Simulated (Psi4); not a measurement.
**BHLYP/def2-TZVPP run of CH2Se (methaneselone)**

What is the vertical singlet–triplet gap of CH2Se (methaneselone) at BHLYP/def2-TZVPP? Input form: a Python script.

The calculation is run with Psi4 1.11.

1 further run of the same task is left out (set aside as unsound or not needed).

### 1 The molecule

The species is CH2Se (4 atoms), meant as a singlet with charge 0. SMILES: `C=[Se]`. Geometry: relaxed at PBE0-D4/def2-TZVP.

Bond lengths: C1–Se2 1.741 Å, C1–H3 1.087 Å, C1–H4 1.087 Å. Angles: Se2–C1–H3 121.8°, Se2–C1–H4 121.8°, H3–C1–H4 116.4°.

### 2 Energy and forces at BHLYP/def2-TZVPP

Input file run.py:

```python
import psi4

psi4.set_memory('2200 MB')
psi4.set_num_threads(1)
psi4.core.set_output_file('run.log', False)

geom = psi4.geometry("""
0 1
C
Se 1 1.740556
H 1 1.087167 2 121.78036
H 1 1.08716 3 116.43833 2 179.99851
units angstrom
symmetry c1
""")

options = {'basis': 'def2-TZVPP', 'puream': True, 'e_convergence': 1e-09, 'd_convergence': 1e-08, 'scf_type': 'pk', 'dft_radial_points': 99, 'dft_spherical_points': 590}
psi4.set_options(options)

e_tot = psi4.gradient('bhhlyp')
print('gradient / Eh bohr^-1')
print(e_tot.np.round(6))
for k, v in sorted(psi4.core.scalar_variables().items()):
    print(f'{k:45s} {v:18.10f}')
```

Run with:

```bash
$ python run.py
```

run.log:

```text
gradient() will perform analytic gradient computation.

   => Loading Basis Set <=

    Name: DEF2-TZVPP
    Role: ORBITAL
    Keyword: BASIS

         ---------------------------------------------------------
                                   SCF
                              RKS Reference
                        1 Threads,   2098 MiB Core
         ---------------------------------------------------------

  ==> Geometry <==

    Molecular point group: c1
    Full point group: C1

    Geometry (in Angstrom), charge = 0, multiplicity = 1:

       Center              X                  Y                   Z               Mass
    ------------   -----------------  -----------------  -----------------  -----------------
         C            0.000000271614    -0.000000165707    -1.468560365113    12.000000000000
         SE           0.000000271614    -0.000000165707     0.271995634887    79.916521800000
         H            0.000000271614     0.924171445764    -2.041132560073     1.007825032230
         H           -0.000025043567    -0.924156332819    -2.041144196310     1.007825032230

  Running in c1 symmetry.

  Rotational constants: A =      9.79227  B =      0.41945  C =      0.40222 [cm^-1]
  Rotational constants: A = 293564.86248  B =  12574.71937  C =  12058.21129 [MHz]
  Nuclear repulsion =   82.595057659171218

  Charge       = 0
  Multiplicity = 1
  Electrons    = 42
  Nalpha       = 21
  Nbeta        = 21

  ==> Algorithm <==

  SCF Algorithm Type is PK.
  DIIS enabled.
  MOM disabled.
  Fractional occupation disabled.
  Guess Type is SAD.
  Energy threshold   = 1.00e-09
  Density threshold  = 1.00e-08
  Integral threshold = 1.00e-12

  ==> Primary Basis <==

  Basis Set: DEF2-TZVPP
    Blend: DEF2-TZVPP
    Number of shells: 39
    Number of basis functions: 107
    Number of Cartesian functions: 121
    Spherical Harmonics?: true
    Max angular momentum: 3

  ==> DFT Potential <==

   => LibXC <=

    Version 7.1.2

   => Composite Functional: BHANDHLYP <=

    BHandHLYP Hyb-GGA Exchange-Correlation Functional

    Defined through Gaussian implementation.

    Deriv               =              1
    GGA                 =           TRUE
    Meta                =          FALSE

    Exchange Hybrid     =           TRUE
    MP2 Hybrid          =          FALSE

   => Exchange Functionals <=

    0.5000         Becke 88

   => Exact (HF) Exchange <=

    0.5000               HF

   => Correlation Functionals <=

    1.0000   Lee, Yang & Parr

   => LibXC Density Thresholds  <==

    XC_HYB_GGA_XC_BHANDHLYP:  1.00E-15

   => Molecular Quadrature <=

    Radial Scheme          =       TREUTLER
    Pruning Scheme         =           NONE
    Nuclear Scheme         =       TREUTLER

    Blocking Scheme        =         OCTREE
    BS radius alpha        =              1
    Pruning alpha          =              1
    Radial Points          =             99
    Spherical Points       =            590
    Total Points           =         221769
    Total Blocks           =           1674
    Max Points             =            256
    Max Functions          =            106
    Weights Tolerance      =       1.00E-15

  ==> Integral Setup <==

  Using in-core PK algorithm.
   Calculation information:
      Number of atoms:                   4
      Number of AO shells:              39
      Number of primitives:             75
      Number of atomic orbitals:       121
      Number of basis functions:       107

      Integral cutoff                 1.00e-12
      Number of threads:                 1

  Performing in-core PK
  Using 33391062 doubles for integral storage.
  We computed 291452 shell quartets total.
  Whereas there are 304590 unique shell quartets.

  ==> DiskJK: Disk-Based J/K Matrices <==

    J tasked:                  Yes
    K tasked:                  Yes
    wK tasked:                  No
    Memory [MiB]:             1000
    Schwarz Cutoff:          1E-12

  Cached 50.0% of DFT collocation blocks in 0.291 [GiB].

  Minimum eigenvalue in the overlap matrix is 6.0530835795E-04.
  Reciprocal condition number of the overlap matrix is 9.8432613084E-05.
    Using symmetric orthogonalization.

  ==> Pre-Iterations <==

  SCF Guess: Superposition of Atomic Densities via on-the-fly atomic UHF (no occupation information).

   -------------------------
    Irrep   Nso     Nmo
   -------------------------
     A        107     107
   -------------------------
    Total     107     107
   -------------------------

  ==> Iterations <==

                        Total Energy        Delta E     RMS |[F,P]|

   @RKS iter SAD: -2437.82872488008661   -2.43783e+03   0.00000e+00
   @RKS iter   1: -2440.17291797283042   -2.34419e+00   1.83183e-02 ADIIS/DIIS
   @RKS iter   2: -2440.31255330819658   -1.39635e-01   1.67183e-02 ADIIS/DIIS
   @RKS iter   3: -2440.77874287345185   -4.66190e-01   1.46909e-03 ADIIS/DIIS
   @RKS iter   4: -2440.78585259910915   -7.10973e-03   1.04232e-03 ADIIS/DIIS
   @RKS iter   5: -2440.79286565171697   -7.01305e-03   3.35080e-05 DIIS
   @RKS iter   6: -2440.79287343587748   -7.78416e-06   1.30101e-05 DIIS
   @RKS iter   7: -2440.79287459696707   -1.16109e-06   2.53709e-06 DIIS
   @RKS iter   8: -2440.79287466775440   -7.07873e-08   7.92542e-07 DIIS
   @RKS iter   9: -2440.79287467426502   -6.51062e-09   8.69348e-08 DIIS
   @RKS iter  10: -2440.79287467439599   -1.30967e-10   4.08754e-08 DIIS
   @RKS iter  11: -2440.79287467440054   -4.54747e-12   5.91437e-09 DIIS
  Energy and wave function converged.

  ==> Post-Iterations <==

   Electrons on quadrature grid:
      Ntotal   =   41.9999999951 ; deviation = -4.893e-09

    Orbital Energies [Eh]
    ---------------------

    Doubly Occupied:

       1A   -456.544115     2A    -59.048316     3A    -52.929635
       4A    -52.928494     5A    -52.926423     6A    -10.661092
       7A     -8.230662     8A     -6.096404     9A     -6.093804
      10A     -6.085220    11A     -2.313890    12A     -2.312657
      13A     -2.304654    14A     -2.302392    15A     -2.300842
      16A     -0.876286    17A     -0.685697    18A     -0.536833
      19A     -0.439936    20A     -0.345712    21A     -0.273269

    Virtual:

      22A     -0.064030    23A      0.075377    24A      0.119678
      25A      0.125868    26A      0.177805    27A      0.218142
      28A      0.236220    29A      0.275256    30A      0.296378
      31A      0.299135    32A      0.306940    33A      0.308417
      34A      0.353038    35A      0.394679    36A      0.457321
      37A      0.483262    38A      0.578638    39A      0.611170
      40A      0.623323    41A      0.809623    42A      0.862178
      43A      0.871519    44A      0.922426    45A      0.927121
      46A      1.053006    47A      1.069488    48A      1.078864
      49A      1.196140    50A      1.242638    51A      1.281633
      52A      1.289764    53A      1.317532    54A      1.377270
      55A      1.425054    56A      1.436216    57A      1.458846
      58A      1.483409    59A      1.501926    60A      1.524742
      61A      1.528900    62A      1.545540    63A      1.560213
      64A      1.597363    65A      1.676995    66A      1.830480
      67A      1.854239    68A      1.970074    69A      2.058713
      70A      2.266707    71A      2.642093    72A      2.750726
      73A      2.756849    74A      2.828758    75A      3.041797
      76A      3.065301    77A      3.103072    78A      3.115220
      79A      3.138820    80A      3.262899    81A      3.275033
      82A      3.433544    83A      3.440349    84A      3.595209
      85A      3.604595    86A      3.622797    87A      3.640562
      88A      3.687891    89A      3.752470    90A      3.768269
      91A      3.866306    92A      3.886534    93A      3.965836
      94A      4.011060    95A      4.096443    96A      4.181019
      97A      4.306294    98A      4.711774    99A      4.747607
     100A      4.779355   101A      4.966079   102A      5.129533
     103A      5.306618   104A      5.427276   105A      5.597298
     106A      7.394094   107A     23.107539

    Final Occupation by Irrep:
              A
    DOCC [    21 ]
    NA   [    21 ]
    NB   [    21 ]

  @RKS Final Energy: -2440.79287467440054

   => Energetics <=

    Nuclear Repulsion Energy =             82.5950576591712178
    One-Electron Energy =               -3560.6567354709095525
    Two-Electron Energy =                1084.8828610800812839
    DFT Exchange-Correlation Energy =     -47.6140579427436350
    Empirical Dispersion Energy =           0.0000000000000000
    VV10 Nonlocal Energy =                  0.0000000000000000
    Total Energy =                      -2440.7928746744009914

Computation Completed

Properties will be evaluated at   0.000000,   0.000000,   0.000000 [a0]

Properties computed using the SCF density matrix

 Multipole Moments:

 ------------------------------------------------------------------------------------
     Multipole            Electronic (a.u.)      Nuclear  (a.u.)        Total (a.u.)
 ------------------------------------------------------------------------------------

 L = 1.  Multiply by 2.5417464519 to convert [e a0] to [Debye]
 Dipole X            :          0.0000184           -0.0000263           -0.0000078
 Dipole Y            :         -0.0000141            0.0000160            0.0000019
 Dipole Z            :          6.2370939           -6.8895396           -0.6524458
 Magnitude           :                                                    0.6524458

 ------------------------------------------------------------------------------------

	total time  =         10 seconds =       0.17 minutes

         ------------------------------------------------------------
                                   SCF GRAD
         ------------------------------------------------------------

  ==> Geometry <==

    Molecular point group: c1
    Full point group: C1

    Geometry (in Angstrom), charge = 0, multiplicity = 1:

       Center              X                  Y                   Z               Mass
    ------------   -----------------  -----------------  -----------------  -----------------
         C            0.000000271614    -0.000000165707    -1.468560365113    12.000000000000
         SE           0.000000271614    -0.000000165707     0.271995634887    79.916521800000
         H            0.000000271614     0.924171445764    -2.041132560073     1.007825032230
         H           -0.000025043567    -0.924156332819    -2.041144196310     1.007825032230

  Nuclear repulsion =   82.595057659171218

  ==> Basis Set <==

  Basis Set: DEF2-TZVPP
    Blend: DEF2-TZVPP
    Number of shells: 39
    Number of basis functions: 107
    Number of Cartesian functions: 121
    Spherical Harmonics?: true
    Max angular momentum: 3

  ==> DirectJKGrad: Integral-Direct SCF Gradients <==

    Gradient:                    1
    J tasked:                  Yes
    K tasked:                  Yes
    wK tasked:                  No
    Integrals threads:           1
    Schwarz Cutoff:          1E-12

  ==> DFT Potential <==

   => LibXC <=

    Version 7.1.2

   => Composite Functional: BHANDHLYP <=

    BHandHLYP Hyb-GGA Exchange-Correlation Functional

    Defined through Gaussian implementation.

    Deriv               =              1
    GGA                 =           TRUE
    Meta                =          FALSE

    Exchange Hybrid     =           TRUE
    MP2 Hybrid          =          FALSE

   => Exchange Functionals <=

    0.5000         Becke 88

   => Exact (HF) Exchange <=

    0.5000               HF

   => Correlation Functionals <=

    1.0000   Lee, Yang & Parr

   => LibXC Density Thresholds  <==

    XC_HYB_GGA_XC_BHANDHLYP:  1.00E-15

   => Molecular Quadrature <=

    Radial Scheme          =       TREUTLER
    Pruning Scheme         =           NONE
    Nuclear Scheme         =       TREUTLER

    Blocking Scheme        =         OCTREE
    BS radius alpha        =              1
    Pruning alpha          =              1
    Radial Points          =             99
    Spherical Points       =            590
    Total Points           =         221769
    Total Blocks           =           1674
    Max Points             =            256
    Max Functions          =            106
    Weights Tolerance      =       1.00E-15

  -Total Gradient:
     Atom            X                  Y                   Z
    ------   -----------------  -----------------  -----------------
       1        0.000002069880    -0.000004985365     0.002339532492
       2       -0.000000472104     0.000000588525     0.005013192417
       3       -0.000000710852     0.006441313489    -0.003677589500
       4       -0.000000886933    -0.006436916654    -0.003676116360

	total time  =         11 seconds =       0.18 minutes
```

On the terminal:

```text
gradient / Eh bohr^-1
[[ 2.000e-06 -5.000e-06  2.340e-03]
 [-0.000e+00  1.000e-06  5.013e-03]
 [-1.000e-06  6.441e-03 -3.678e-03]
 [-1.000e-06 -6.437e-03 -3.676e-03]]
CURRENT ENERGY                                  -2440.7928746744
CURRENT REFERENCE ENERGY                        -2440.7928746744
DD SOLVATION ENERGY                                 0.0000000000
DFT FUNCTIONAL TOTAL ENERGY                     -2440.7928746744
DFT TOTAL ENERGY                                -2440.7928746744
DFT VV10 ENERGY                                     0.0000000000
DFT XC ENERGY                                     -47.6140579427
GRID ELECTRONS ALPHA                               20.9999999976
GRID ELECTRONS BETA                                20.9999999976
GRID ELECTRONS TOTAL                               41.9999999951
NUCLEAR REPULSION ENERGY                           82.5950576592
ONE-ELECTRON ENERGY                             -3560.6567354709
PCM POLARIZATION ENERGY                             0.0000000000
PE ENERGY                                           0.0000000000
SCF ITERATION ENERGY                            -2440.7928746744
SCF ITERATIONS                                     11.0000000000
SCF TOTAL ENERGY                                -2440.7928746744
TWO-ELECTRON ENERGY                              1084.8828610801
XC GRID RADIAL POINTS                              99.0000000000
XC GRID SPHERICAL POINTS                          590.0000000000
XC GRID TOTAL POINTS                           221769.0000000000
```

Run time: 23 s. Hardware: 1 thread of AMD EPYC 7R43 (Zen 3), shared host; peak memory 0.79 GiB.

(Part 1 of 2 ends here.)
